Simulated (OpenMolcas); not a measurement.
# C9H20 (SMILES CC(C)CC(C)C(C)C), step by step

We compute the energy (HF/ANO-RCC-MB), then a single-point energy (CASSCF(4,4)/ANO-RCC-VDZ), then the energy (CASPT2(4,4)/ANO-RCC-VDZ) of C9H20. 

Program for the calculation: OpenMolcas 26.06.

### 1 Starting point

C9H20 has 29 atoms, charge 0, and is taken as a singlet. As SMILES, `CC(C)CC(C)C(C)C`. The shape is that of a GFN2-xTB optimisation. This is one conformer, not always the lowest.

Some bond lengths: C1–C2 1.527 Å, C2–C3 1.528 Å, C2–C4 1.534 Å, C4–C5 1.542 Å, C5–C6 1.529 Å, C5–C7 1.544 Å, C7–C8 1.529 Å, C7–C9 1.528 Å, C1–H10 1.087 Å, C1–H11 1.088 Å, C1–H12 1.088 Å, C2–H13 1.096 Å, C3–H14 1.088 Å, C3–H15 1.088 Å, C3–H16 1.088 Å, C4–H17 1.092 Å. Some angles: C1–C2–C3 109.7°, C1–C2–C4 112.2°, C3–C2–C4 109.8°, C2–C4–C5 114.3°, C4–C5–C6 110.2°, C4–C5–C7 111.8°, C6–C5–C7 112.6°, C5–C7–C8 111.4°, C5–C7–C9 113.0°, C8–C7–C9 109.8°.

### 2 The energy at HF/ANO-RCC-MB (DKH2) (run 1)

geom.xyz

```xyz
29

C     -1.300900    -0.948180    -1.859200
C     -1.916680    -0.237690    -0.656610
C     -3.184220    -0.969560    -0.218290
C     -0.939050    -0.141150     0.521440
C      0.288390     0.752820     0.254250
C      0.469040     1.756770     1.393580
C      1.560160    -0.082910    -0.006770
C      2.619680     0.730120    -0.750360
C      2.159950    -0.672600     1.268490
H     -0.432490    -0.410720    -2.230470
H     -0.995500    -1.956760    -1.587230
H     -2.026090    -1.018440    -2.667550
H     -2.193430     0.779420    -0.958440
H     -2.945220    -1.982270     0.100430
H     -3.661680    -0.452880     0.611480
H     -3.895900    -1.028660    -1.038920
H     -0.616900    -1.149160     0.789410
H     -1.488990     0.257640     1.376490
H      0.093610     1.330810    -0.656400
H      1.359090     2.362380     1.244080
H      0.550630     1.249610     2.351520
H     -0.388070     2.425900     1.435160
H      1.270890    -0.915740    -0.656530
H      2.959420     1.571510    -0.151070
H      2.223720     1.114900    -1.688070
H      3.482470     0.106560    -0.975090
H      2.609280     0.104310     1.881070
H      2.935670    -1.392520     1.015040
H      1.403160    -1.183510     1.858570
```

step1.input

```
* C9H20 Hartree-Fock

&GATEWAY
 Coord = geom.xyz
 Basis = ANO-RCC-MB
 Group = NoSym

&SEWARD

&SCF
 PrOrbitals = 1 1
```

On the command line:

```
$ export MOLCAS_MEM=1860
$ pymolcas step1.input > step1.log
```

Standard output:

```text
--- Start Module: gateway ---
[...]
--- Stop Module: gateway /rc=_RC_ALL_IS_WELL_ ---
--- Start Module: seward ---
[...]
      Basis functions           65
--- Stop Module: seward /rc=_RC_ALL_IS_WELL_ ---
[...]
--- Start Module: scf ---
[...]
       Convergence after   8 Iterations
[...]
::    Total SCF energy                               -352.2112563278
[...]
      Total spin, S                                     0.0000000000
[...]
      Total electronic charge=   74.000000
      Total            charge=   -0.000000
[...]
      Dipole Moment (debye):
      Origin of the operator (angstrom)=   -0.0209    0.0161   -0.0046
                   X= -8.7449E-02               Y=  5.2404E-03               Z= -6.6665E-02           Total=  1.1009E-01
      Quadrupole Moment (debye*angstrom):
[...]
--- Stop Module: scf /rc=_RC_ALL_IS_WELL_ ---
[...]
```

Run time: 29 s. Hardware: 1 thread of Arm Neoverse V1, shared host; peak memory 0.42 GiB.

### 3 The energy at CASSCF(4,4)/ANO-RCC-VDZ (DKH2, RICD fitting) (run 2)

geom.xyz is that of step 2.

step2.input

```
* C9H20 CASSCF
>>> EXPORT MOLCAS_PRINT=2

&GATEWAY
  Coord = geom.xyz
  Basis = ANO-RCC-MB
  Group = NoSym

&SEWARD

&RASSCF
  FileOrb = $CurrDir/step1.ScfOrb
  Spin = 1
  Nactel = 4 0 0
  Inactive = 35
  Ras2 = 4
  OrbListing = Nothing
>>> COPY $Project.RunFile RUNFIL1
>>> COPY $Project.RasOrb INPORB

&GATEWAY
  Coord = geom.xyz
  Basis = ANO-RCC-VDZ
  Group = NoSym
  RICD

&SEWARD
>>> COPY $Project.RunFile RUNFIL2

&EXPBAS

&RASSCF
  FileOrb = $Project.ExpOrb
  Spin = 1
  Nactel = 4 0 0
  Inactive = 35
  Ras2 = 4
  OrbListing = Nothing
  OrbAppear = Compact
```

On the command line:

```
$ export MOLCAS_MEM=1860
$ pymolcas step2.input > step2.log
```

Standard output:

```text
--- Start Module: gateway ---
[...]
--- Stop Module: gateway /rc=_RC_ALL_IS_WELL_ ---
[...]
      Basis functions           65
[...]
      Number of active orbitals                  4
[...]
      Spin quantum number                      0.0
[...]
      Active orbitals                            4
[...]
      Number of CSFs                            20
[...]
      Number of root(s) required                 1
[...]
      Convergence after 25 iterations
[...]
      printout of CI-coefficients larger than  0.05 for root  1
      energy=    -352.243055
      conf/sym  1111     Coeff  Weight
             1  2200  -0.99014 0.98038
             8  2002   0.06794 0.00462
            10  udud   0.07467 0.00557
            12  0220   0.06100 0.00372
      Natural orbitals and occupation numbers for root  1
      sym 1:   1.982287   1.978262   0.020010   0.019441
      ************************************************************************************************************************
      *                                                    Final results                                                     *
[...]
::    RASSCF root number  1 Total energy:   -352.24305479
[...]
      Basis functions          121
[...]
--- Start Module: expbas ---
[...]
--- Stop Module: expbas /rc=_RC_ALL_IS_WELL_ ---
[...]
      Convergence after 10 iterations
[...]
      Natural orbitals and occupation numbers for root  1
      sym 1:   1.982218   1.979317   0.019608   0.018858
      ************************************************************************************************************************
      *                                                    Final results                                                     *
[...]
::    RASSCF root number  1 Total energy:   -352.54509659
[...]
      Total electronic charge=   74.000000
      Total            charge=   -0.000000
[...]
```

It took 41 s on 1 thread of Arm Neoverse V1, shared host; peak memory 0.42 GiB.

### 4 The energy at CASPT2(4,4)/ANO-RCC-VDZ (DKH2, RICD fitting, ipea shift 0.25 Eh, pt2 variant SS) (run 3)

geom.xyz is that of step 3.

step3.inp

```
* C9H20 CASPT2

&gateway
  coord=geom.xyz
  basis=ANO-RCC-VDZ
  group=NoSym
  ricd

&seward

&rasscf
  fileorb=$CurrDir/step2.RasOrb
  spin=1
  nactel=4 0 0
  inactive=35
  ras2=4
  orblisting=Nothing
  orbappear=Compact

&caspt2
  imaginary=0.2
```

On the command line:

```
$ export MOLCAS_MEM=1860
$ pymolcas step3.inp > step3.log
```

Standard output:

```text
--- Start Module: gateway ---
[...]
--- Stop Module: gateway /rc=_RC_ALL_IS_WELL_ ---
[...]
      Basis functions          121
[...]
--- Start Module: rasscf ---
[...]
      Number of active orbitals                  4
[...]
      Spin quantum number                      0.0
[...]
      Active orbitals                            4
[...]
      Number of CSFs                            20
[...]
      Number of root(s) required                 1
[...]
      Convergence after  4 iterations
[...]
      printout of CI-coefficients larger than  0.05 for root  1
      energy=    -352.545097
      conf/sym  1111     Coeff  Weight
             1  2200  -0.99039 0.98087
             8  2002   0.06780 0.00460
            10  udud   0.08339 0.00695
            12  0220   0.06369 0.00406
      Natural orbitals and occupation numbers for root  1
      sym 1:   1.982218   1.979316   0.019608   0.018858
      ************************************************************************************************************************
      *                                                    Final results                                                     *
[...]
::    RASSCF root number  1 Total energy:   -352.54509659
[...]
      Total electronic charge=   74.000000
      Total            charge=   -0.000000
[...]
      Dipole Moment (debye):
      Origin of the operator (angstrom)=   -0.0209    0.0161   -0.0046
                   X= -4.9433E-02               Y= -8.3564E-03               Z= -6.7322E-02           Total=  8.3939E-02
      Quadrupole Moment (debye*angstrom):
[...]
--- Stop Module: rasscf /rc=_RC_ALL_IS_WELL_ ---
[...]
--- Start Module: caspt2 ---
[...]
      E2 (Variational):          -0.7996779594
      Total energy:            -353.3447745460
[...]
      Reference weight:           0.77026
[...]
::    CASPT2 Root  1     Total energy:   -353.34477455
[...]
```

Wall time 14 s (1 thread of Arm Neoverse V1, shared host); peak memory 0.084 GiB.

### 5 Summary of results

| quantity | value |
| --- | --- |
| run 1, HF/ANO-RCC-MB: total energy | -352.21126 Eh |
| run 1, HF/ANO-RCC-MB: dipole moment | 0.11 D |
| run 1, HF/ANO-RCC-MB: HOMO energy | -12.88 eV |
| run 1, HF/ANO-RCC-MB: LUMO energy | 11.91 eV |
| run 1, HF/ANO-RCC-MB: HOMO–LUMO gap | 24.79 eV |
| run 2, CASSCF(4,4)/ANO-RCC-VDZ: total energy | -352.54510 Eh |
| run 2, CASSCF(4,4)/ANO-RCC-VDZ: dipole moment (CASSCF density) | 0.08 D |
| run 3, CASPT2(4,4)/ANO-RCC-VDZ: total energy | -353.34477 Eh |
| run 3, CASPT2(4,4)/ANO-RCC-VDZ: dipole moment (CASSCF density) | 0.08 D |

**Reading.** Mulliken charges (run 1, HF/ANO-RCC-MB) run from -0.47 on C9 to +0.15 on H26; they depend strongly on the basis.
